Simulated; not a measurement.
# YHgTe2: from a guess to a relaxed structure

Where does this trial cell of YHgTe2 go when cell and atoms are let free?

Method: DFT PBE, scalar-relativistic, plane waves, PAW.

1 further run of the same task is left out (it didn't finish).

### 1 The structure to begin with

The structure is tetragonal, space group P-4m2 (No. 115). The conventional cell has a = 4.598 Å, b = 4.598 Å, c = 6.537 Å, α = 90.00°, β = 90.00°, γ = 90.00°. Around Y (site symmetry -4m2) lie 4 Te at 2.79 Å. Hg (site symmetry -4m2) is surrounded by 4 Te at 2.85 Å. Around Te (site symmetry 2mm) lie 2 Y at 2.79 Å and 2 Hg at 2.85 Å.

As a file:

```xyz
4
Lattice="4.5980 0.0000 0.0000 0.0000 4.5980 0.0000 0.0000 0.0000 6.5371" Properties=species:S:1:pos:R:3 pbc="T T T"
Y     2.2990    2.2990    0.0000
Hg    0.0000    0.0000    3.2685
Te    2.2990    0.0000    4.9518
Te    0.0000    2.2990    1.5852
```

The cell is invented: species swapped into a database cell of ZnGeAs2 (P-4m2, No. 115), with Y on the Zn sites, Hg on the Ge sites and Te on the As sites. Lengths come from tabulated atomic sizes and are only a guess.

### 2 Probe: one point on a coarse mesh

input.yaml reads:

```yaml
crystal:
  lattice:
    - [4.59797851, 0.0, 0.0]
    - [0.0, 4.59797851, 0.0]
    - [0.0, 0.0, 6.53707431]
  atoms:
    - { symbol: "Y", position: [0.5, 0.5, 0.0] }
    - { symbol: Hg, position: [0.0, 0.0, 0.5] }
    - { symbol: Te, position: [0.5, 0.0, 0.75749898] }
    - { symbol: Te, position: [0.0, 0.5, 0.24250102] }
basis:
  ecutwfc: 420
kpoints:
  mp_grid: { grid: [4, 4, 4] }
hamiltonian:
  xc: pbe
scf:
  occupations: { method: gaussian, width: 0.1 }
  lower_state_search: "off"
output:
  forces: true
  stress: true
  eigenvalues: true
```

Started as:

```console
dft run input.yaml --threads 1 --pin off --max-ram 2560MiB --backend cpu --events-out ev --progress --plain --runs-dir out
```

The program printed, shortened:

```text
Warning: RAYON_NUM_THREADS=1 ignored (pool sized by the plan → 1); use --threads N
[...]
Pseudopotentials: kind: paw
Pseudopotential: Y, paw, valence charge 11, recommended cutoff 420 eV (normal), Y.paw
Pseudopotential: Hg, paw, valence charge 20, recommended cutoff 420 eV (normal), Hg.paw
Pseudopotential: Te, paw, valence charge 16, recommended cutoff 420 eV (normal), Te.paw
Functional definition: PBE
[...]
Crystal: 4 atoms, lattice volume = 138.203 Å³
Basis set: ecut = 420 eV, 2725 PW (Γ), exchange–correlation on 64×64×90 points (8 copies of the dense FFT grid, shifted against one another)
Bands: 38, of which v1, the nominal top of the filled ones, is band 32 counted from 1 (31 counted from 0)
Symmetry: 8 space group operations
Space group: P-4m2 (ITA 115), of the structure as read, at distance tolerance 5.2e-5 Å
k-points: 18 of 64 (time reversal used)
[...]
SCF iter   1: F=—  HF=-31623.816758 eV  |F-HF|=—  |Δ(HF+E_count)|=         —  Δρ=3.28e-3  dr2=3.45e-2  ethr=1.77e-3  ⟨swp⟩=6.4  Hψ=2682  notcnv=0
[...]
SCF iter   8: F=-31623.813066 eV  HF=-31623.813066 eV  |F-HF|=2.65e-8  |Δ(HF+E_count)|=   4.58e-7  Δρ=7.63e-6  dr2=9.23e-8  ethr=1.59e-10  ⟨swp⟩=8.1  Hψ=3600  notcnv=0
[...]
SCF converged after 8 iterations
Free energy (F): -31623.813066 eV
[...]
E sigma→0 (E₀):  -31623.801901 eV
Entropy (-TS):   -0.022328 eV (-5.582 meV/atom)
Fermi energy:    9.174770 eV
[...]
--- Forces (eV/Å), atoms counted from 1 ---
  atom   1  Y     -0.00000000     0.00000000     0.00000000
  atom   2  Hg    -0.00000000     0.00000000     0.00000000
  atom   3  Te     0.00000000     0.00000000    -0.64582386
  atom   4  Te     0.00000000     0.00000000     0.64582386
[...]
--- Stress (GPa, compression-positive) ---
        8.300396       0.000000      -0.000000
        0.000000       8.300396       0.000000
       -0.000000       0.000000       8.404217
  P = ⅓ Tr σ = 8.3350 GPa (83.350 kbar)
--- Band table (eV; the first three rows and the last of 18) ---
[...]
```

It took 8.7 s on 1 thread of Arm Neoverse V1, shared host; peak memory 0.38 GiB.

The probe gives pressure 8.3 GPa, largest force 0.65 eV/Å, gap on this mesh none (metal). A cheap, loose relaxation comes first.

### 3 A loose first relaxation

input.yaml: that of step 2 with these lines changed.

```diff
@@ -23 +23,6 @@
   eigenvalues: true
+relax:
+  adjacent_minimum: "off"
+  f_tol: 0.04
+  max_steps: 70
+  cell: { stress_tol: 0.4 }
```

Started as:

```console
dft run input.yaml --threads 1 --pin off --max-ram 2560MiB --backend cpu --events-out ev --progress --plain --runs-dir out
```

The program printed:

```text
Warning: RAYON_NUM_THREADS=1 ignored (pool sized by the plan → 1); use --threads N
Engine: dft, aarch64-unknown-linux-gnu
[... 5 set-up lines as earlier in the session ...]
  parameter kappa = 0.804
  parameter beta = 0.06672455060314922
  exchange = pbe_x(kappa = kappa, mu = beta*pi^2/3)
  correlation = pbe_c(beta = beta)
Crystal: 4 atoms, lattice volume = 138.203 Å³
Basis set: ecut = 420 eV, 2725 PW (Γ), exchange–correlation on 64×64×90 points (8 copies of the dense FFT grid, shifted against one another)
Bands: 38, of which v1, the nominal top of the filled ones, is band 32 counted from 1 (31 counted from 0)
[... 2 set-up lines as earlier in the session ...]
k-points: 18 of 64 (time reversal used)
Non-local potential: Y, projectors of the file, l = 0: 3, l = 1: 2, l = 2: 2, l = 3: 1
Non-local potential: Hg, projectors of the file, l = 0: 3, l = 1: 2, l = 2: 2, l = 3: 1
Non-local potential: Te, projectors of the file, l = 0: 2, l = 1: 2, l = 2: 2, l = 3: 2
PAW form: soft (Blöchl's): semilocal exchange-correlation on the pseudo side does not see the compensation charge
PAW one-centre angular grid: Y, 590 points (default); XC on 64 Gauss nodes
PAW one-centre angular grid: Hg, 590 points (default); XC on 64 Gauss nodes
PAW one-centre angular grid: Te, 590 points (default); XC on 64 Gauss nodes
Initial density: superposition of atomic densities (neutral atoms: chi_scale 0, normalization atom), corrected by the library's trained network
Initial wavefunctions: pseudopotential atomic-orbital guess
Functional: x = pbe(κ = 0.804, μ = 0.2195149727645171), c = pbe(β = 0.06672455060314922)
SCF iter   1: F=—  HF=-31623.816758 eV  |F-HF|=—  |Δ(HF+E_count)|=         —  Δρ=3.28e-3  dr2=3.45e-2  ethr=1.77e-3  ⟨swp⟩=6.4  Hψ=2682  notcnv=0
preconditioner: auto → LDOS  [metal: Δε(μ)=0.090 eV  Ē_g=8.231 eV  σ=0.100 eV  W_gap=0.41  n_scr=36 (ndim 8)  ℏωp=16.4 eV  f_vac=0.117  D(μ)=4.01/eV (n_scr^D=28)  β→1.0]
SCF iter   2: F=—  HF=-31623.814838 eV  |F-HF|=—  |Δ(HF+E_count)|=   1.92e-3  Δρ=1.83e-3  dr2=6.44e-3  ethr=5.48e-5  ⟨swp⟩=2.1  Hψ=1296  notcnv=0  defer=1
SCF iter   3: F=—  HF=-31623.814216 eV  |F-HF|=—  |Δ(HF+E_count)|=   6.22e-4  Δρ=1.16e-3  dr2=5.57e-3  ethr=1.02e-5  ⟨swp⟩=2.0  Hψ=1143  notcnv=0  defer=1
SCF iter   4: F=—  HF=-31623.813301 eV  |F-HF|=—  |Δ(HF+E_count)|=   9.15e-4  Δρ=4.86e-4  dr2=7.84e-4  ethr=8.85e-6  ⟨swp⟩=2.0  Hψ=1143  notcnv=0  defer=1
SCF iter   5: F=—  HF=-31623.813120 eV  |F-HF|=—  |Δ(HF+E_count)|=   1.81e-4  Δρ=1.57e-4  dr2=5.22e-5  ethr=1.25e-6  ⟨swp⟩=2.0  Hψ=871  notcnv=0  defer=1
SCF iter   6: F=—  HF=-31623.813068 eV  |F-HF|=—  |Δ(HF+E_count)|=   5.26e-5  Δρ=8.73e-5  dr2=1.23e-5  ethr=8.29e-8  ⟨swp⟩=2.0  Hψ=1219  notcnv=0
SCF iter   7: F=—  HF=-31623.813065 eV  |F-HF|=—  |Δ(HF+E_count)|=   2.55e-6  Δρ=2.26e-5  dr2=7.32e-7  ethr=1.95e-8  ⟨swp⟩=2.0  Hψ=1215  notcnv=0
SCF iter   8: F=-31623.813066 eV  HF=-31623.813066 eV  |F-HF|=2.65e-8  |Δ(HF+E_count)|=   4.58e-7  Δρ=7.63e-6  dr2=9.23e-8  ethr=1.59e-10  ⟨swp⟩=8.1  Hψ=3600  notcnv=0
SCF 1 converged in 8 iterations: F = -31623.813066 eV  dr2 = 9.23e-8
relax step   1: F+E_penalty+E_count = -31623.81306561 eV  Δ(F+E_penalty+E_count) = +0.000e0 eV  max|allowed force component| = 6.458e-1 eV/Å  Δτ_max = 0.0000 Å  P = +8.335 GPa  Ω = 138.203 Å³  (8 SCF iters, dr2 threshold 1.00e-7 eV, accepted)
Crystal: 4 atoms, lattice volume = 159.200 Å³
Basis set: ecut = 420 eV, 3059 PW (Γ), exchange–correlation on 64×64×90 points (8 copies of the dense FFT grid, shifted against one another)
Initial density: handed on by an earlier stage of this run
Initial wavefunctions: those handed on with the density
iter 1 solved again at ethr=2.49e-3 eV; its pass at ethr=3.10e-3 eV (dr2=1.57e0 eV) is discarded
SCF iter   1: F=—  HF=-31624.748874 eV  |F-HF|=—  |Δ(HF+E_count)|=         —  Δρ=1.30e-2  dr2=1.58e0  ethr=2.49e-3  ⟨swp⟩=1.0  Hψ=3557  notcnv=0
preconditioner: auto → LDOS  [insulator: Δε(μ)=0.169 eV  Ē_g=8.253 eV  σ=0.100 eV  W_gap=0.76  n_scr=36 (ndim 8)  ℏωp=15.3 eV  f_vac=0.178  D(μ)=1.34/eV (n_scr^D=2)  ε∞_Penn≈4.4  β→1.0]
SCF iter   2: F=—  HF=-31624.564673 eV  |F-HF|=—  |Δ(HF+E_count)|=   1.84e-1  Δρ=1.22e-2  dr2=8.37e-1  ethr=2.49e-3  ⟨swp⟩=4.7  Hψ=1505  notcnv=0  defer=4
SCF iter   3: F=—  HF=-31624.412435 eV  |F-HF|=—  |Δ(HF+E_count)|=   1.52e-1  Δρ=3.74e-3  dr2=6.57e-2  ethr=1.33e-3  ⟨swp⟩=4.0  Hψ=1460  notcnv=0  defer=20
SCF iter   4: F=—  HF=-31624.401914 eV  |F-HF|=—  |Δ(HF+E_count)|=   1.05e-2  Δρ=1.37e-3  dr2=5.38e-3  ethr=1.04e-4  ⟨swp⟩=1.9  Hψ=773  notcnv=0  defer=20
SCF iter   5: F=—  HF=-31624.401231 eV  |F-HF|=—  |Δ(HF+E_count)|=   6.82e-4  Δρ=4.67e-4  dr2=5.68e-4  ethr=8.53e-6  ⟨swp⟩=2.0  Hψ=911  notcnv=0  defer=20
SCF iter   6: F=—  HF=-31624.401169 eV  |F-HF|=—  |Δ(HF+E_count)|=   6.25e-5  Δρ=1.93e-4  dr2=1.01e-4  ethr=9.01e-7  ⟨swp⟩=2.0  Hψ=899  notcnv=0  defer=20
SCF iter   7: F=—  HF=-31624.401144 eV  |F-HF|=—  |Δ(HF+E_count)|=   2.48e-5  Δρ=7.44e-5  dr2=1.52e-5  ethr=1.61e-7  ⟨swp⟩=2.0  Hψ=892  notcnv=0  defer=20
SCF iter   8: F=—  HF=-31624.401142 eV  |F-HF|=—  |Δ(HF+E_count)|=   2.41e-6  Δρ=2.38e-5  dr2=1.86e-6  ethr=2.42e-8  ⟨swp⟩=2.8  Hψ=1157  notcnv=0  defer=20
SCF iter   9: F=-31624.401142 eV  HF=-31624.401142 eV  |F-HF|=5.57e-8  |Δ(HF+E_count)|=   1.43e-8  Δρ=6.04e-6  dr2=1.13e-7  ethr=6.35e-10  ⟨swp⟩=11.3  Hψ=2984  notcnv=0
SCF 2 converged in 9 iterations: F = -31624.401142 eV  dr2 = 1.13e-7
relax step   2: F+E_penalty+E_count = -31624.40114176 eV  Δ(F+E_penalty+E_count) = -5.881e-1 eV  max|allowed force component| = 3.969e-1 eV/Å  Δτ_max = 0.1017 Å  P = +1.245 GPa  Ω = 159.200 Å³  energy of the carried Pulay correction = -2.838e-3 eV  (9 SCF iters, dr2 threshold 4.00e-7 eV, accepted)
Crystal: 4 atoms, lattice volume = 166.075 Å³
Basis set: ecut = 420 eV, 3259 PW (Γ), exchange–correlation on 64×64×90 points (8 copies of the dense FFT grid, shifted against one another)
iter 1 solved again at ethr=6.90e-5 eV; its pass at ethr=3.10e-3 eV (dr2=4.35e-2 eV) is discarded
SCF iter   1: F=—  HF=-31624.487657 eV  |F-HF|=—  |Δ(HF+E_count)|=         —  Δρ=3.41e-3  dr2=4.59e-2  ethr=6.90e-5  ⟨swp⟩=1.3  Hψ=3192  notcnv=0
preconditioner: auto → LDOS  [metal: Δε(μ)=0.063 eV  Ē_g=7.562 eV  σ=0.100 eV  W_gap=0.34  n_scr=36 (ndim 8)  ℏωp=15.0 eV  f_vac=0.178  D(μ)=3.55/eV (n_scr^D=20)  β→1.0]
SCF iter   2: F=—  HF=-31624.481828 eV  |F-HF|=—  |Δ(HF+E_count)|=   5.83e-3  Δρ=2.62e-3  dr2=1.21e-2  ethr=6.90e-5  ⟨swp⟩=2.0  Hψ=1239  notcnv=0
SCF iter   3: F=—  HF=-31624.478454 eV  |F-HF|=—  |Δ(HF+E_count)|=   3.37e-3  Δρ=9.54e-4  dr2=4.05e-3  ethr=1.91e-5  ⟨swp⟩=2.0  Hψ=1163  notcnv=0
SCF iter   4: F=—  HF=-31624.477885 eV  |F-HF|=—  |Δ(HF+E_count)|=   5.69e-4  Δρ=4.65e-4  dr2=1.23e-3  ethr=6.42e-6  ⟨swp⟩=1.7  Hψ=753  notcnv=0
SCF iter   5: F=—  HF=-31624.477645 eV  |F-HF|=—  |Δ(HF+E_count)|=   2.40e-4  Δρ=2.04e-4  dr2=1.32e-4  ethr=1.95e-6  ⟨swp⟩=2.0  Hψ=896  notcnv=0
SCF iter   6: F=—  HF=-31624.477623 eV  |F-HF|=—  |Δ(HF+E_count)|=   2.17e-5  Δρ=5.68e-5  dr2=9.64e-6  ethr=2.09e-7  ⟨swp⟩=2.4  Hψ=1420  notcnv=0
SCF iter   7: F=—  HF=-31624.477623 eV  |F-HF|=—  |Δ(HF+E_count)|=   2.52e-7  Δρ=1.33e-5  dr2=4.28e-7  ethr=1.53e-8  ⟨swp⟩=2.0  Hψ=874  notcnv=0
SCF iter   8: F=-31624.477623 eV  HF=-31624.477623 eV  |F-HF|=3.70e-9  |Δ(HF+E_count)|=   2.17e-7  Δρ=2.76e-6  dr2=2.17e-8  ethr=6.35e-10  ⟨swp⟩=7.9  Hψ=2771  notcnv=0
SCF 3 converged in 8 iterations: F = -31624.477623 eV  dr2 = 2.17e-8
relax step   3: F+E_penalty+E_count = -31624.47762303 eV  Δ(F+E_penalty+E_count) = -7.648e-2 eV  max|allowed force component| = 9.859e-2 eV/Å  Δτ_max = 0.0856 Å  P = +0.385 GPa  Ω = 166.075 Å³  energy of the carried Pulay correction = -3.682e-3 eV  (8 SCF iters, dr2 threshold 4.00e-7 eV, accepted)
Crystal: 4 atoms, lattice volume = 169.026 Å³
Basis set: ecut = 420 eV, 3299 PW (Γ), exchange–correlation on 64×64×90 points (8 copies of the dense FFT grid, shifted against one another)
iter 1 solved again at ethr=1.09e-5 eV; its pass at ethr=3.10e-3 eV (dr2=6.89e-3 eV) is discarded
SCF iter   1: F=—  HF=-31624.486659 eV  |F-HF|=—  |Δ(HF+E_count)|=         —  Δρ=1.27e-3  dr2=6.93e-3  ethr=1.09e-5  ⟨swp⟩=1.4  Hψ=3167  notcnv=0
preconditioner: auto → LDOS  [insulator: Δε(μ)=0.108 eV  Ē_g=7.447 eV  σ=0.100 eV  W_gap=0.55  n_scr=36 (ndim 8)  ℏωp=14.8 eV  f_vac=0.183  D(μ)=3.76/eV (n_scr^D=20)  ε∞_Penn≈5.0  β→1.0]
SCF iter   2: F=—  HF=-31624.485780 eV  |F-HF|=—  |Δ(HF+E_count)|=   8.79e-4  Δρ=9.77e-4  dr2=1.76e-3  ethr=1.09e-5  ⟨swp⟩=2.0  Hψ=1163  notcnv=0
SCF iter   3: F=—  HF=-31624.485286 eV  |F-HF|=—  |Δ(HF+E_count)|=   4.94e-4  Δρ=3.69e-4  dr2=6.28e-4  ethr=2.80e-6  ⟨swp⟩=2.0  Hψ=1163  notcnv=0
SCF iter   4: F=—  HF=-31624.485198 eV  |F-HF|=—  |Δ(HF+E_count)|=   8.82e-5  Δρ=1.83e-4  dr2=2.00e-4  ethr=9.96e-7  ⟨swp⟩=1.7  Hψ=777  notcnv=0
SCF iter   5: F=—  HF=-31624.485199 eV  |F-HF|=—  |Δ(HF+E_count)|=   1.16e-6  Δρ=8.19e-5  dr2=2.21e-5  ethr=3.18e-7  ⟨swp⟩=2.0  Hψ=893  notcnv=0
SCF iter   6: F=—  HF=-31624.485194 eV  |F-HF|=—  |Δ(HF+E_count)|=   5.67e-6  Δρ=2.39e-5  dr2=1.83e-6  ethr=3.51e-8  ⟨swp⟩=2.0  Hψ=1235  notcnv=0
SCF iter   7: F=-31624.485194 eV  HF=-31624.485194 eV  |F-HF|=7.57e-9  |Δ(HF+E_count)|=   1.48e-7  Δρ=5.93e-6  dr2=9.59e-8  ethr=6.35e-10  ⟨swp⟩=6.9  Hψ=2859  notcnv=0
SCF 4 converged in 7 iterations: F = -31624.485194 eV  dr2 = 9.59e-8
relax step   4: F+E_penalty+E_count = -31624.48519359 eV  Δ(F+E_penalty+E_count) = -7.571e-3 eV  max|allowed force component| = 1.550e-2 eV/Å  Δτ_max = 0.0314 Å  P = +0.074 GPa  Ω = 169.026 Å³  energy of the carried Pulay correction = -4.033e-3 eV  (7 SCF iters, dr2 threshold 4.00e-7 eV, accepted)
Basis set: ecut = 420 eV, 3299 PW (Γ), exchange–correlation on 72×72×96 points (8 copies of the dense FFT grid, shifted against one another)
Initial wavefunctions: pseudopotential atomic-orbital guess (no wavefunctions were taken with the density)
iter 1 solved again at ethr=1.15e-7 eV; its pass at ethr=3.10e-3 eV (dr2=7.23e-5 eV) is discarded
SCF iter   1: F=—  HF=-31624.473953 eV  |F-HF|=—  |Δ(HF+E_count)|=         —  Δρ=4.54e-4  dr2=1.75e-5  ethr=1.15e-7  ⟨swp⟩=4.0  Hψ=4694  notcnv=0
preconditioner: auto → LDOS  [insulator: Δε(μ)=0.113 eV  Ē_g=7.409 eV  σ=0.100 eV  W_gap=0.57  n_scr=36 (ndim 8)  ℏωp=14.8 eV  f_vac=0.183  D(μ)=3.86/eV (n_scr^D=28)  ε∞_Penn≈5.0  β→1.0]
SCF iter   2: F=—  HF=-31624.488536 eV  |F-HF|=—  |Δ(HF+E_count)|=   1.46e-2  Δρ=3.84e-5  dr2=4.25e-6  ethr=2.78e-8  ⟨swp⟩=2.9  Hψ=1193  notcnv=0
SCF iter   3: F=—  HF=-31624.488531 eV  |F-HF|=—  |Δ(HF+E_count)|=   5.52e-6  Δρ=1.79e-5  dr2=6.59e-7  ethr=6.75e-9  ⟨swp⟩=2.0  Hψ=909  notcnv=0
SCF iter   4: F=—  HF=-31624.488536 eV  |F-HF|=—  |Δ(HF+E_count)|=   5.60e-6  Δρ=1.16e-5  dr2=2.74e-7  ethr=1.05e-9  ⟨swp⟩=2.2  Hψ=1246  notcnv=0
SCF iter   5: F=—  HF=-31624.488536 eV  |F-HF|=—  |Δ(HF+E_count)|=   1.11e-7  Δρ=2.21e-6  dr2=1.21e-8  ethr=4.35e-10  ⟨swp⟩=2.0  Hψ=1237  notcnv=0
SCF iter   6: F=—  HF=-31624.488536 eV  |F-HF|=—  |Δ(HF+E_count)|=   6.66e-9  Δρ=1.11e-6  dr2=3.58e-9  ethr=4.06e-12  ⟨swp⟩=6.2  Hψ=2686  notcnv=0
SCF iter   7: F=-31624.488536 eV  HF=-31624.488536 eV  |F-HF|=1.46e-10  |Δ(HF+E_count)|=  4.04e-10  Δρ=3.87e-7  dr2=6.80e-10  ethr=4.06e-12  ⟨swp⟩=5.0  Hψ=2293  notcnv=0
SCF 5 converged in 7 iterations: F = -31624.488536 eV  dr2 = 6.80e-10
relax step   5: F+E_penalty+E_count = -31624.48853642 eV  Δ(F+E_penalty+E_count) = -3.343e-3 eV  max|allowed force component| = 1.513e-2 eV/Å  Δτ_max = 0.0000 Å  P = +0.089 GPa  Ω = 169.026 Å³  stress off target by 9.45e-2 GPa  SCF on the basis re-selected at this cell (its energy is not comparable with the rows above)  (7 SCF iters)
basis re-selected at this cell: Δ(F+E_penalty+E_count) = -3.343e-3 eV, ΔP = +0.014 GPa vs the last step (what re-selecting the basis moved, of the pressure what is left beyond the Pulay correction that the steps carried, after the strain that the cell walked since its last selection, with what the two solves' SCF thresholds leave and, on support functions, any second-order correction that the steps lacked; it is no measure of the basis error at this ecutwfc). The dense FFT grid was sized anew with the basis: this SCF ran on 36×36×48 points, the steps before it on 32×32×45, so part of this shift can come from that change (see relax.cell in the input reference). This SCF's stress stands 9.45e-2 GPa from its target on what of the cell is left free (relax.cell.stress_tol is 4.00e-1 GPa) and its largest allowed force component is 1.51e-2 eV/Å (relax.f_tol is 4.00e-2 eV/Å): within both
SCF converged after 7 iterations
Free energy (F): -31624.488536 eV
Harris-Foulkes:  -31624.488536 eV  (|F-HF|=1.46e-10)
Internal energy: -31624.469165 eV  (E = F + TS)
E sigma→0 (E₀):  -31624.478851 eV
Entropy (-TS):   -0.019371 eV (-4.843 meV/atom)
Fermi energy:    6.601826 eV
--- Per-component energies (eV) ---
  E_band       = -1303.412392
  E_kinetic    = 1268.697668
  E_local      = -7878.697979  (includes V_loc(G=0)·N_el)
  E_nonlocal   = -497.389316
  E_hartree    = 3864.771586
  E_xc         = -641.335142
  E_vxc        = -668.086479  (∫ρ·V_xc dr)
  E_paw        = -22095.891749  (= ΣΔE_a)
  E_vpaw       = -1257.481595  (= ΣTr[D̂ρ^β])
  E_aug_tail   = 0.000564  (compensation charges beyond the density's cutoff)
  E_ewald      = -5644.624798
  E_smearing   = -0.019371  (= −TS)
  E_closure    = 0.000000  (closes the sum)
  Σ components = -31624.488536   (vs F -31624.488536, Δ=0.00e0)
--- Forces (eV/Å), atoms counted from 1 ---
  atom   1  Y     -0.00000000     0.00000000     0.00000000
  atom   2  Hg     0.00000000    -0.00000000    -0.00000000
  atom   3  Te    -0.00000000     0.00000000     0.01513420
  atom   4  Te    -0.00000000     0.00000000    -0.01513420
  max |Σ_I F_I| component: 9.47e-17 eV/Å
--- Stress (GPa, compression-positive) ---
        0.085671       0.000000       0.000000
        0.000000       0.085671      -0.000000
        0.000000      -0.000000       0.094549
  P = ⅓ Tr σ = 0.0886 GPa (0.886 kbar)
--- Band table (eV; the first three rows and the last of 18) ---
  k-point 0: bands = ["-108.0052", "-56.4583", "-56.4583", "-56.4553", "-37.2652", "-30.1819", "-30.1813", "-30.1724", "-30.1724", "-30.1503", "-30.1502", "-30.1268", "-30.1268", "-30.1164", "-30.1158", "-17.3088", "-17.2207", "-17.2207", "-4.8320", "-4.3878", "-0.1003", "-0.1003", "0.0211", "0.0417", "0.1276", "1.9694", "3.8647", "3.8647", "4.3529", "4.7896", "4.7896", "5.5285", "7.7042", "8.0702", "8.2535", "9.9595", "9.9595", "10.2570"]
  k-point 1: bands = ["-108.0052", "-56.4583", "-56.4583", "-56.4553", "-37.2652", "-30.1819", "-30.1812", "-30.1724", "-30.1724", "-30.1503", "-30.1502", "-30.1268", "-30.1268", "-30.1164", "-30.1157", "-17.3088", "-17.2207", "-17.2207", "-4.7710", "-4.4550", "-0.1005", "-0.1005", "-0.0130", "0.0523", "0.1277", "2.0384", "3.8114", "3.8114", "4.0735", "4.8838", "4.8838", "5.9899", "7.6918", "8.0696", "8.5564", "9.5681", "9.5959", "9.5959"]
  k-point 2: bands = ["-108.0052", "-56.4583", "-56.4583", "-56.4553", "-37.2652", "-30.1819", "-30.1812", "-30.1724", "-30.1724", "-30.1503", "-30.1502", "-30.1268", "-30.1268", "-30.1164", "-30.1157", "-17.3089", "-17.2207", "-17.2207", "-4.6414", "-4.5908", "-0.1006", "-0.1006", "-0.0390", "0.0563", "0.1277", "2.1119", "3.7653", "3.7653", "3.8630", "4.9727", "4.9727", "6.4762", "7.7151", "8.0689", "8.7753", "8.9326", "9.3485", "9.3485"]
  k-point 17: bands = ["-108.0052", "-56.4583", "-56.4583", "-56.4553", "-37.2648", "-30.1817", "-30.1817", "-30.1725", "-30.1725", "-30.1503", "-30.1503", "-30.1266", "-30.1247", "-30.1160", "-30.1160", "-17.3020", "-17.2416", "-17.2416", "-4.3816", "-4.3816", "0.0147", "0.0300", "0.0932", "0.1416", "0.1416", "1.6845", "3.1076", "3.3334", "3.8545", "4.1193", "4.1193", "7.5245", "7.5245", "7.9538", "8.1516", "8.3449", "8.4442", "10.6567"]
--- Relaxed structure (4 steps of the walk, 4 accepted, 1 SCFs on fresh bases) ---
  F+E_penalty+E_count = -31624.48853642 eV   max|allowed force component| = 1.513e-2 eV/Å   (the final SCF, on the basis selected at the relaxed cell)
  cell:  # Å, volume = 169.0259 Å³
    - [4.919198509128177, 0.0, 6.337287084369425e-33]
    - [0.0, 4.919198509128177, 0.0]
    - [9.009897828845262e-33, 0.0, 6.9849722486210375]
  atoms:
    - { symbol: Y, position: [0.5, 0.5, 1.0614678026976917e-18] }
    - { symbol: Hg, position: [-1.5079121802581128e-33, 0.0, 0.5000000000000001] }
    - { symbol: Te, position: [0.5, 0.0, 0.7598362899296672] }
    - { symbol: Te, position: [4.0629855968065824e-33, 0.5, 0.24016371007033277] }
```

Wall time 52 s (1 thread of Arm Neoverse V1, shared host); peak memory 0.43 GiB.

The steps of the relaxation:

```
step  E - E(step 1) (eV/cell)  largest force component (eV/Å)  pressure (GPa)  volume (Å³)
   1                   0.0000                          0.6458            8.34       138.20
   2                  -0.5881                          0.3969            1.24       159.20
   3                  -0.6646                          0.0986            0.38       166.07
   4                  -0.6721                          0.0155            0.07       169.03
   5                  -0.6755                          0.0151            0.09       169.03
```

Step 1 is the start. Step 5 repeats the geometry before it on a plane-wave basis chosen anew for that cell, so its energy need not be comparable with the rows above.

|  | before | after | change |
| --- | --- | --- | --- |
| a (Å) | 4.598 | 4.919 | +7.0 % |
| b (Å) | 4.598 | 4.919 | +7.0 % |
| c (Å) | 6.537 | 6.985 | +6.9 % |
| volume (Å³/atom) | 34.55 | 42.26 | +22.3 % |
| shortest distance (Å) | 2.793 | 2.977 | +6.6 % |
| space group (0.01 Å) | P-4m2 | P-4m2 | same |

The run keeps the 8 symmetry operations of the start, so it could not have lowered the symmetry.

(Part 1 of 2 ends here.)
